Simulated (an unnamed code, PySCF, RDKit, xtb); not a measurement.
# GaNH2Cl2: which of the isomers drawn lies lowest?, part 2 of 2

Which of a sample of isomers of GaNH2Cl2 is the most stable in the gas at 298.15 K, and what are its properties? The sample is small against all isomers, and the most stable one of this formula need not be in it.

xtb, the unnamed code and PySCF; isolated molecules.

### Step 13. Density, orbitals and dipole (PBE0/def2-TZVPD)

The input, input.yaml:

```yaml
crystal:
  periodic: [false, false, false]
  atoms:
    - {symbol: Cl, position_ang: [0.405619, -1.895133, -2.007092]}
    - {symbol: Cl, position_ang: [-2.463293, -0.149851, -0.519882]}
    - {symbol: Ga, position_ang: [-1.318919, -1.935378, -0.751771]}
    - {symbol: "N", position_ang: [-1.797552, -3.438910, 0.089329]}
    - {symbol: H, position_ang: [-1.281673, -4.305905, 0.013198]}
    - {symbol: H, position_ang: [-2.605629, -3.503192, 0.694692]}
basis:
  gaussian:
    orbitals: def2-TZVPD
hamiltonian:
  xc: {name: PBE0}
output: {forces: true, orbitals: {seedname: orbitals}}
```

On the command line:

```console
$ dft run input.yaml --threads 2 --pin off --max-ram 5220MiB --events-out events.jsonl --progress --plain --runs-dir runs
```

The program printed, cut to the lines that bear on the results:

```text
Warning: RAYON_NUM_THREADS=2 ignored (pool sized by the plan → 2); use --threads N
Functional definition: PBE0
  name "PBE0"
[...]
1321 factors; their error is unknown
[...]
mean field -78934.38472881 eV, -2900.7851351363 hartree, gradient 5.4e-5 eV, S^2 0.000000; 0 other end points of the search recorded, 0 dependent functions left out
[...]
reference -78934.38477794 eV, -2900.7851369418 hartree; 37, 37 occupied and 164, 164 virtual orbitals, 1321 factors
Total energy: -78934.38477794 eV, -2900.7851369418 hartree
Atom 0 at     0.405619    -1.895133    -2.007092 Å, force    -0.113436     0.000031     0.082275 eV/Å
Atom 1 at    -2.463293    -0.149851    -0.519882 Å, force     0.076419    -0.116134    -0.017356 eV/Å
Atom 2 at    -1.318919    -1.935378    -0.751771 Å, force     0.055287     0.173319    -0.096855 eV/Å
Atom 3 at    -1.797552    -3.438910     0.089329 Å, force    -0.099701    -0.318114     0.180028 eV/Å
Atom 4 at    -1.281673    -4.305905     0.013198 Å, force    -0.157891     0.250268     0.026828 eV/Å
Atom 5 at    -2.605629    -3.503192     0.694692 Å, force     0.239322     0.010629    -0.174919 eV/Å
Dipole moment:    -0.143897    -0.456149     0.257740 e Å
```

It took 4.2 s on 2 threads of Intel Xeon 6975P-C (Granite Rapids), shared host; peak memory 0.64 GiB.

### Step 14. Frequencies after a tight-binding relaxation (GFN2-xTB)

The input, start.xyz:

```xyz
6
c693b
Cl     0.405619    -1.895133    -2.007092
Cl    -2.463293    -0.149851    -0.519882
Ga    -1.318919    -1.935378    -0.751771
N     -1.797552    -3.438910     0.089329
H     -1.281673    -4.305905     0.013198
H     -2.605629    -3.503192     0.694692
```

On the command line:

```console
$ xtb start.xyz --gfn 2 --ohess tight
```

The program printed, cut to the lines that bear on the results:

```text
* xtb version 6.7.1
[...]
          :  # basis functions                  36          :
[...]
          :  # electrons                        24          :
[...]
          :  Hamiltonian                  GFN2-xTB          :
[...]
          :  net charge                          0          :
          :  unpaired electrons                  0          :
[...]
   *** convergence criteria satisfied after 13 iterations ***
[...]
   *** GEOMETRY OPTIMIZATION CONVERGED AFTER 16 ITERATIONS ***
[...]
   *** convergence criteria satisfied after 3 iterations ***
[...]
         ::                     SUMMARY                     ::
         :::::::::::::::::::::::::::::::::::::::::::::::::::::
         :: total energy             -14.372137867390 Eh    ::
         :: gradient norm              0.000383813387 Eh/a0 ::
         :: HOMO-LUMO gap              3.708654505000 eV    ::
         ::.................................................::
         :: SCC energy               -14.424092304518 Eh    ::
         :: -> isotropic ES            0.024415681258 Eh    ::
         :: -> anisotropic ES         -0.000729186562 Eh    ::
         :: -> anisotropic XC          0.001884890209 Eh    ::
         :: -> dispersion             -0.003992418812 Eh    ::
         :: repulsion energy           0.051954437127 Eh    ::
         :: add. restraining           0.000000000000 Eh    ::
         :: total charge               0.000000000000 e     ::
         :::::::::::::::::::::::::::::::::::::::::::::::::::::
[...]
        12        2.0000           -0.4182297             -11.3806 (HOMO)
        13                         -0.2819391              -7.6720 (LUMO)
[...]
     #   Z          covCN         q      C6AA      α(0)
     1  17 Cl       0.793    -0.033   100.086    15.304
     2  17 Cl       0.793    -0.033   100.086    15.304
     3  31 Ga       2.395    -0.014   219.170    33.200
     4   7 N        2.527    -0.319    28.244     7.893
     5   1 H        0.861     0.200     1.106     1.648
     6   1 H        0.861     0.200     1.106     1.648
[...]
          | TOTAL ENERGY              -14.372137867392 Eh   |
          | TOTAL ENTHALPY            -14.339164366330 Eh   |
          | TOTAL FREE ENERGY         -14.379047014139 Eh   |
          | GRADIENT NORM               0.000383792269 Eh/α |
[...]
```

### Step 15. Electronic excitations (TD-CAM-B3LYP/def2-SVPD)

An in-house driver calls PySCF's response routines at TD-CAM-B3LYP/def2-SVPD; it has no typed input.

The program printed:

```text
coarse grid: 30112 points
cycle   1  E = -2900.8239637612  dE = -2.604e-01  |g| = 6.890e-01  |ddm| = 4.214e+00
cycle   2  E = -2900.7972932851  dE =  2.667e-02  |g| = 8.543e-01  |ddm| = 3.204e+00
cycle   3  E = -2900.9114582635  dE = -1.142e-01  |g| = 4.356e-02  |ddm| = 1.866e+00
cycle   4  E = -2900.9118640197  dE = -4.058e-04  |g| = 2.681e-02  |ddm| = 1.020e-01
cycle   5  E = -2900.9120336035  dE = -1.696e-04  |g| = 6.240e-03  |ddm| = 3.705e-02
cycle   6  E = -2900.9120423445  dE = -8.741e-06  |g| = 2.118e-03  |ddm| = 1.419e-02
final grid: 58520 points
cycle   7  E = -2900.9120346239  dE = -2.135e-07  |g| = 2.255e-03  |ddm| = 5.574e-03
cycle   8  E = -2900.9120340104  dE =  6.135e-07  |g| = 2.873e-03  |ddm| = 4.354e-03
cycle   9  E = -2900.9120356714  dE = -1.661e-06  |g| = 1.823e-04  |ddm| = 2.592e-03
cycle  10  E = -2900.9120356779  dE = -6.488e-09  |g| = 5.253e-05  |ddm| = 2.311e-04
cycle  11  E = -2900.9120356794  dE = -1.478e-09  |g| = 2.234e-05  |ddm| = 2.443e-04
cycle  12  E = -2900.9120356795  dE = -1.164e-10  |g| = 2.747e-06  |ddm| = 4.853e-05
converged SCF energy = -2900.9120356795

Static polarisability (au): isotropic 62.122, principal 48.211 66.413 71.740

Singlet excitations
state   eV       nm        f      main configurations
  1   5.7244    216.6   0.01352   H->L 0.94
  2   6.7013    185.0   0.04149   H-1->L 0.88
  3   6.7786    182.9   0.00844   H->L+1 0.57, H-3->L 0.37
  4   6.7919    182.5   0.00000   H-2->L 0.89, H-2->L+2 0.08
  5   7.1305    173.9   0.19824   H-3->L 0.52, H->L+1 0.38
  6   7.2980    169.9   0.07410   H->L+2 0.69, H-4->L 0.23
  7   7.3639    168.4   0.00000   H-1->L+1 0.99
  8   7.5509    164.2   0.04099   H-4->L 0.65, H->L+2 0.22

Triplet excitations (Tamm-Dancoff, eV): 5.2745 5.7737 6.2679
```

The roots found:

```csv
excited state,energy (eV),strength
1,5.724,0.0135
2,6.701,0.0415
3,6.779,0.0084
4,6.792,0.0000
5,7.130,0.1982
6,7.298,0.0741
7,7.364,0.0000
8,7.551,0.0410
```

### Step 16. NMR shieldings (GIAO PBE0/pcSseg-1)

An in-house driver calls PySCF's response routines at GIAO PBE0/pcSseg-1; it has no typed input.

The program printed:

```text
coarse grid: 30112 points
cycle   1  E = -2900.3468043490  dE = -2.465e-01  |g| = 1.118e+00  |ddm| = 2.579e+00
cycle   2  E = -2900.1841095969  dE =  1.627e-01  |g| = 1.496e+00  |ddm| = 1.525e+00
cycle   3  E = -2900.4797711609  dE = -2.957e-01  |g| = 1.320e-01  |ddm| = 1.028e+00
cycle   4  E = -2900.4828209667  dE = -3.050e-03  |g| = 7.541e-02  |ddm| = 1.414e-01
cycle   5  E = -2900.4839157746  dE = -1.095e-03  |g| = 1.009e-02  |ddm| = 5.103e-02
cycle   6  E = -2900.4839410766  dE = -2.530e-05  |g| = 1.929e-03  |ddm| = 1.219e-02
cycle   7  E = -2900.4839420327  dE = -9.561e-07  |g| = 3.224e-04  |ddm| = 1.961e-03
final grid: 58520 points
cycle   8  E = -2900.4839555024  dE = -3.417e-08  |g| = 3.304e-04  |ddm| = 8.330e-04
cycle   9  E = -2900.4839554947  dE =  7.747e-09  |g| = 3.701e-04  |ddm| = 6.932e-04
cycle  10  E = -2900.4839555282  dE = -3.352e-08  |g| = 6.841e-05  |ddm| = 3.907e-04
cycle  11  E = -2900.4839555288  dE = -5.621e-10  |g| = 5.951e-06  |ddm| = 3.603e-05
converged SCF energy = -2900.4839555288

GIAO shielding tensors (ppm)
atom      isotropic    diamagn.    paramagn.     s11        s22        s33       span
  0 Cl     934.104    1149.443    -215.339    820.722    926.696   1054.896    234.174
  1 Cl     934.101    1149.622    -215.522    820.715    926.691   1054.895    234.180
  2 Ga    1366.337    2640.739   -1274.402   1138.230   1396.115   1564.667    426.437
  3 N      221.893     319.259     -97.367    185.763    212.660    267.256     81.492
  4 H       29.498      28.445       1.052     21.861     25.207     41.425     19.565
  5 H       29.498      28.913       0.585     21.861     25.207     41.426     19.565
```

Isotropic shieldings (absolute, not shifts):

```csv
atoms,shielding (ppm)
Cl1,934.1
Cl2,934.1
Ga3,1366.3
N4,221.9
H5,29.50
H6,29.50
```

### Step 17. The cation at the same geometry (PBE0/def2-TZVPD)

input.yaml: that of step 13 with these lines changed.

```diff
@@ -1 +1,4 @@
+basis:
+  gaussian:
+    orbitals: def2-TZVPD
 crystal:
@@ -9,7 +12,7 @@
     - {symbol: H, position_ang: [-2.605629, -3.503192, 0.694692]}
-basis:
-  gaussian:
-    orbitals: def2-TZVPD
+magnetization:
+  spin_polarized: true
+  initial_magnetization: 1
+total_charge: 1
 hamiltonian:
-  xc: {name: PBE0}
-output: {forces: true, orbitals: {seedname: orbitals}}
+  xc: pbe0
```

On the command line:

```console
$ dft run input.yaml --threads 2 --pin off --max-ram 5220MiB --events-out events.jsonl --progress --plain --runs-dir runs
```

The program printed:

```text
Warning: RAYON_NUM_THREADS=2 ignored (pool sized by the plan → 2); use --threads N
Functional definition: PBE0
  name "PBE0"
  parameter a = 0.25
  parameter kappa = 0.804
  parameter beta = 0.06672455060314922
  exchange = (1 - a)*pbe_x(kappa = kappa, mu = beta*pi^2/3) + a*exact_x
  correlation = pbe_c(beta = beta)
1321 factors; their error is unknown
mean field evaluation 1: about -78910.4003 eV, gradient 5.9e1 eV
mean field evaluation 2: about -78864.8370 eV, gradient 9.6e1 eV
mean field evaluation 4: about -78920.3495 eV, gradient 2.5e1 eV
mean field evaluation 8: about -78923.9030 eV, gradient 8.5e-1 eV
mean field evaluation 16: about -78924.1363 eV, gradient 4.7e-3 eV
mean field evaluation 32: about -78923.1152 eV, gradient 1.1e1 eV
mean field -78924.13625847 eV, -2900.4085107980 hartree, gradient 1.6e-5 eV, S^2 0.758243; 8 other end points of the search recorded, 0 dependent functions left out
reference -78924.13630299 eV, -2900.4085124338 hartree; 37, 36 occupied and 164, 165 virtual orbitals, 1321 factors
Total energy: -78924.13630299 eV, -2900.4085124338 hartree
```

Run time: 16 s. Hardware: 2 threads of Intel Xeon 6975P-C (Granite Rapids), shared host; peak memory 0.92 GiB.

Difference from the parent: 10.25 eV.

### Step 18. The anion at the same geometry (PBE0/def2-TZVPD)

input.yaml: that of step 17 with these lines changed.

```diff
@@ -1,4 +1 @@
-basis:
-  gaussian:
-    orbitals: def2-TZVPD
 crystal:
@@ -12,2 +9,6 @@
     - {symbol: H, position_ang: [-2.605629, -3.503192, 0.694692]}
+basis:
+  gaussian:
+    orbitals: def2-TZVPD
+total_charge: -1
 magnetization:
@@ -15,4 +16,5 @@
   initial_magnetization: 1
-total_charge: 1
 hamiltonian:
   xc: pbe0
+scf:
+  lower_state_search: off
```

On the command line:

```console
$ dft run input.yaml --threads 2 --pin off --max-ram 5220MiB --events-out events.jsonl --progress --plain --runs-dir runs
```

The program printed, cut to the lines that bear on the results:

```text
Warning: RAYON_NUM_THREADS=2 ignored (pool sized by the plan → 2); use --threads N
Functional definition: PBE0
  name "PBE0"
[...]
1321 factors; their error is unknown
[...]
mean field -78934.34723471 eV, -2900.7837572534 hartree, gradient 2.3e-6 eV, S^2 0.751589; 0 other end points of the search recorded, 0 dependent functions left out
reference -78934.34726849 eV, -2900.7837584948 hartree; 38, 37 occupied and 163, 164 virtual orbitals, 1321 factors
Total energy: -78934.34726849 eV, -2900.7837584948 hartree
Checks for a lower state left out: stability, starts, cluster_reference, orbital_swaps, neighbouring_geometries, increment
```

Run time: 5.1 s. Hardware: 2 threads of Intel Xeon 6975P-C (Granite Rapids), shared host; peak memory 0.74 GiB.

Parent less the species with the added electron: -0.04 eV. The extra electron isn't bound at this geometry, so the number measures the basis, not the molecule.

### Step 19. The triplet at the same geometry (PBE0/def2-TZVPD)

The input, input.yaml:

```yaml
crystal:
  periodic: [false, false, false]
  atoms:
    - symbol: Cl
      position_ang: [0.405619, -1.895133, -2.007092]
    - symbol: Cl
      position_ang: [-2.463293, -0.149851, -0.519882]
    - symbol: Ga
      position_ang: [-1.318919, -1.935378, -0.751771]
    - symbol: N
      position_ang: [-1.797552, -3.438910, 0.089329]
    - symbol: H
      position_ang: [-1.281673, -4.305905, 0.013198]
    - symbol: H
      position_ang: [-2.605629, -3.503192, 0.694692]
basis:
  gaussian: {orbitals: def2-TZVPD}
hamiltonian: {xc: {name: PBE0}}
magnetization: {spin_polarized: true, initial_magnetization: 2}
```

On the command line:

```console
$ dft run input.yaml --threads 2 --pin off --max-ram 5220MiB --events-out events.jsonl --progress --plain --runs-dir runs
```

The program printed:

```text
Warning: RAYON_NUM_THREADS=2 ignored (pool sized by the plan → 2); use --threads N
Functional definition: PBE0
  name "PBE0"
  parameter a = 0.25
  parameter kappa = 0.804
  parameter beta = 0.06672455060314922
  exchange = (1 - a)*pbe_x(kappa = kappa, mu = beta*pi^2/3) + a*exact_x
  correlation = pbe_c(beta = beta)
1321 factors; their error is unknown
mean field evaluation 1: about -78919.0072 eV, gradient 4.8e1 eV
mean field evaluation 2: about -78876.7780 eV, gradient 9.1e1 eV
mean field evaluation 4: about -78924.9414 eV, gradient 2.6e1 eV
mean field evaluation 8: about -78929.0371 eV, gradient 8.3e-1 eV
mean field evaluation 16: about -78929.2724 eV, gradient 2.4e-3 eV
mean field evaluation 32: about -78929.2724 eV, gradient 8.0e-6 eV
mean field -78929.27239249 eV, -2900.5972602415 hartree, gradient 8.0e-6 eV, S^2 2.004133; 6 other end points of the search recorded, 0 dependent functions left out
reference -78929.27243831 eV, -2900.5972619256 hartree; 38, 36 occupied and 163, 165 virtual orbitals, 1321 factors
Total energy: -78929.27243831 eV, -2900.5972619256 hartree
```

Run time: 15 s. Hardware: 2 threads of Intel Xeon 6975P-C (Granite Rapids), shared host; peak memory 0.84 GiB.

It lies 5.11 eV above the singlet.

### Step 20. Summary of results

This closing draws on all 2 parts.

| quantity | value |
| --- | --- |
| lowest structure found | [NH2][Ga]([Cl])[Cl], singlet, C2v |
| next finalist | [NH2][Ga]([Cl])[Cl], triplet, 70.5 kcal/mol higher in G |
| share at equilibrium, among the finalists | 100.0 % |
| funnel | 3 starts, 1 minima at GFN2-xTB, 2 screening runs, 2 relaxed, 2 ranked |
| harmonic wavenumbers, lowest and highest (PBE0-D4/def2-SVP) | 125 and 3750 cm⁻¹ |
| rotational constants, same geometry | 0.1346, 0.07009, 0.04609 cm⁻¹ |
| dipole moment (PBE0/def2-TZVPD) | 2.61 D |
| HOMO energy (PBE0/def2-TZVPD) | -8.14 eV |
| LUMO energy (PBE0/def2-TZVPD) | -1.34 eV |
| HOMO–LUMO gap (PBE0/def2-TZVPD) | 6.80 eV |
| lowest excitation (TD-CAM-B3LYP/def2-SVPD) | 5.72 eV (f = 0.014) |
| strongest of the states computed, same level | 7.13 eV (f = 0.198) |
| lowest triplet excitation, same level, Tamm-Dancoff | 5.27 eV |
| vertical ionisation energy | 10.25 eV |
| vertical electron affinity | -0.04 eV (unbound: the value depends on the basis) |
| vertical triplet less singlet | +5.11 eV |

What this shows: `[NH2][Ga]([Cl])[Cl]` comes out lowest. The search is not exhaustive (a finite list of starts, one conformer a finalist), so a lower isomer can't be ruled out. Only 1 drawn pattern was tried, so whole families of isomers are missing, and the result ranks this sample alone.
